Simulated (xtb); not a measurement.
# GFN1-xTB run of CH9BNP (SMILES CN[BH2-][PH3+])

Wanted: a structure relaxation of CH9BNP. 

Program for the calculation: xtb 6.7.1.

**1. The structure to begin with**

The species is CH9BNP (13 atoms), meant as a singlet with charge 0. SMILES: `CN[BH2-][PH3+]`. All atoms were displaced at random from a relaxed shape. The run starts from this shape.

Bond lengths: C1–N2 1.546 Å, N2–B3 1.530 Å, B3–P4 2.031 Å, C1–H5 1.096 Å, C1–H6 0.927 Å, C1–H7 1.161 Å, N2–H8 0.955 Å, B3–H9 1.295 Å, B3–H10 1.083 Å, P4–H11 1.417 Å, P4–H12 1.351 Å, P4–H13 1.513 Å. Some angles: C1–N2–B3 120.9°, N2–B3–P4 82.8°, C1–N2–H8 111.7°, B3–N2–H8 114.7°, N2–C1–H5 99.1°, N2–C1–H6 108.9°, N2–C1–H7 105.5°, N2–B3–H9 114.8°, N2–B3–H10 121.9°, P4–B3–H9 105.3°.

**2. A structure relaxation at GFN1-xTB**

Contents of xtb.inp:

```
$opt
   hessian=lindh-d2
$end
```

Contents of input.xyz:

```xyz
13
CH9BNP
C     -0.76779000     1.49520000     0.58075000
N     -0.82617000     0.10289000    -0.08781000
B      0.08164000    -0.24033000    -1.27071000
P      0.99055000    -1.42847000     0.10274000
H      0.31948000     1.60589000     0.65709000
H     -1.25645000     1.47039000     1.36774000
H     -1.05804000     2.25046000    -0.25142000
H     -1.72364000    -0.21334000    -0.16812000
H      0.95513000     0.66826000    -1.56764000
H     -0.26027000    -0.85505000    -2.09435000
H      2.01572000    -2.34277000     0.44908000
H      0.02875000    -2.20232000     0.65043000
H      1.29956000    -0.57194000     1.31045000
```

Run with:

```
$ xtb input.xyz --gfn 1 -I xtb.inp -o tight > xtb.out 2> xtb.err
```

What it wrote:

```text
* xtb version 6.7.1
[...]
          :  # basis functions                  40          :
[...]
          :  # electrons                        26          :
[...]
          :  Hamiltonian                  GFN1-xTB          :
[...]
          :  net charge                          0          :
          :  unpaired electrons                  0          :
[...]
   *** convergence criteria satisfied after 10 iterations ***
[...]
   *** GEOMETRY OPTIMIZATION CONVERGED AFTER 13 ITERATIONS ***
[...]
   *** convergence criteria satisfied after 3 iterations ***
[...]
         ::                     SUMMARY                     ::
         :::::::::::::::::::::::::::::::::::::::::::::::::::::
         :: total energy             -14.190754003009 Eh    ::
         :: gradient norm              0.000188715110 Eh/a0 ::
         :: HOMO-LUMO gap              5.230344973923 eV    ::
         ::.................................................::
         :: SCC energy               -14.330249646268 Eh    ::
         :: -> electrostatic           0.020462821488 Eh    ::
         :: repulsion energy           0.143906003799 Eh    ::
         :: dispersion energy         -0.004410360540 Eh    ::
         :: halogen bond corr.         0.000000000000 Eh    ::
         :: add. restraining           0.000000000000 Eh    ::
         :: total charge               0.000000000000 e     ::
         :::::::::::::::::::::::::::::::::::::::::::::::::::::
[...]
        13        2.0000           -0.3762381             -10.2380 (HOMO)
        14                         -0.1840265              -5.0076 (LUMO)
[...]
     #   Z sym  total        # sym  WBO       # sym  WBO       # sym  WBO
 ---------------------------------------------------------------------------
     1   6 C    3.980 --     6 H    0.990     5 H    0.989     7 H    0.985
                             2 N    0.984
     2   7 N    3.174 --     1 C    0.984     8 H    0.938     3 B    0.907
                             4 P    0.290
     3   5 B    3.477 --     9 H    0.939    10 H    0.938     2 N    0.907
                             4 P    0.575
     4  15 P    3.741 --    12 H    0.947    13 H    0.947    11 H    0.904
                             3 B    0.575     2 N    0.290
     5   1 H    1.011 --     1 C    0.989
     6   1 H    1.011 --     1 C    0.990
     7   1 H    1.008 --     1 C    0.985
     8   1 H    0.971 --     2 N    0.938
     9   1 H    0.993 --     3 B    0.939
[...]
          | TOTAL ENERGY              -14.190754003009 Eh   |
          | GRADIENT NORM               0.000188715110 Eh/α |
          | HOMO-LUMO GAP               5.230344973923 eV   |
           -------------------------------------------------
[...]
```

Standard error:

```text
normal termination of xtb
```

It also wrote xtbopt.xyz:

```text
13
 energy: -14.190754003009 gnorm: 0.000188715110 xtb: 6.7.1
C           -0.74621788224181        1.49701685008759        0.47106369039489
N           -0.77311139322429        0.15076279671492       -0.08994469607836
B            0.16304279524977       -0.20485853133983       -1.22332146230656
P            1.01955022953971       -1.45695482988752        0.16361730424286
H            0.28661821108229        1.78337397217948        0.67769878799450
H           -1.31170872623388        1.51837195103868        1.40636007395321
H           -1.18110518539440        2.22688819264483       -0.22282952942544
H           -1.72705064095225       -0.16202613331335       -0.21235038928750
H            0.97864506695726        0.60736216339528       -1.53682418311319
H           -0.29895972280887       -0.88432269446743       -2.08921197189067
H            2.06115516411845       -2.39843177792728        0.32915803420161
H            0.02371373184109       -2.22380486209590        0.72019372030213
H            1.30389835206691       -0.71450709702944        1.28462062101244
```

Wall time 0.39 s (1 thread of Intel Xeon at 2.50GHz (Skylake/Cascade Lake), shared host).

Steps, from the record of the run:

| step | energy from the first frame kept (eV) |
| --- | --- |
| 0 | 0.0000 |
| 1 | -1.2438 |
| 2 | -1.4120 |
| 3 | -1.4267 |
| 4 | -1.4300 |
| 5 | -1.4310 |
| 6 | -1.4315 |
| 7 | -1.4318 |
| 8 | -1.4320 |
| 9 | -1.4321 |
| 10 | -1.4321 |
| 11 | -1.4322 |
| 12 | -1.4322 |

After the run. Bond lengths: C1–N2 1.459 Å, N2–B3 1.512 Å, B3–P4 2.055 Å, C1–H5 1.092 Å, C1–H6 1.093 Å, C1–H7 1.097 Å, N2–H8 1.011 Å, B3–H9 1.193 Å, B3–H10 1.194 Å, P4–H11 1.414 Å, P4–H12 1.375 Å, P4–H13 1.374 Å. Some angles: C1–N2–B3 119.6°, N2–B3–P4 84.0°, C1–N2–H8 110.4°, B3–N2–H8 114.9°, N2–C1–H5 109.4°, N2–C1–H6 109.7°, N2–C1–H7 111.3°, N2–B3–H9 117.4°, N2–B3–H10 116.0°, P4–B3–H9 107.9°.

**3. Summary of results**

At GFN1-xTB:

| quantity | value |
| --- | --- |
| total energy at the end | -14.19075 Eh |
| dipole moment | 2.40 D |
| HOMO energy | -10.24 eV |
| LUMO energy | -5.01 eV |
| HOMO–LUMO gap | 5.23 eV |
| dispersion energy | -11.58 kJ/mol |

**Reading.** At the final geometry: Bond lengths: C1–N2 1.459 Å, N2–B3 1.512 Å, B3–P4 2.055 Å, C1–H5 1.092 Å, C1–H6 1.093 Å, C1–H7 1.097 Å, N2–H8 1.011 Å, B3–H9 1.193 Å, B3–H10 1.194 Å, P4–H11 1.414 Å, P4–H12 1.375 Å, P4–H13 1.374 Å. Some angles: C1–N2–B3 119.6°, N2–B3–P4 84.0°, C1–N2–H8 110.4°, B3–N2–H8 114.9°, N2–C1–H5 109.4°, N2–C1–H6 109.7°, N2–C1–H7 111.3°, N2–B3–H9 117.4°, N2–B3–H10 116.0°, P4–B3–H9 107.9°. The optimisation took 13 steps and changed the energy by -1.432 eV.
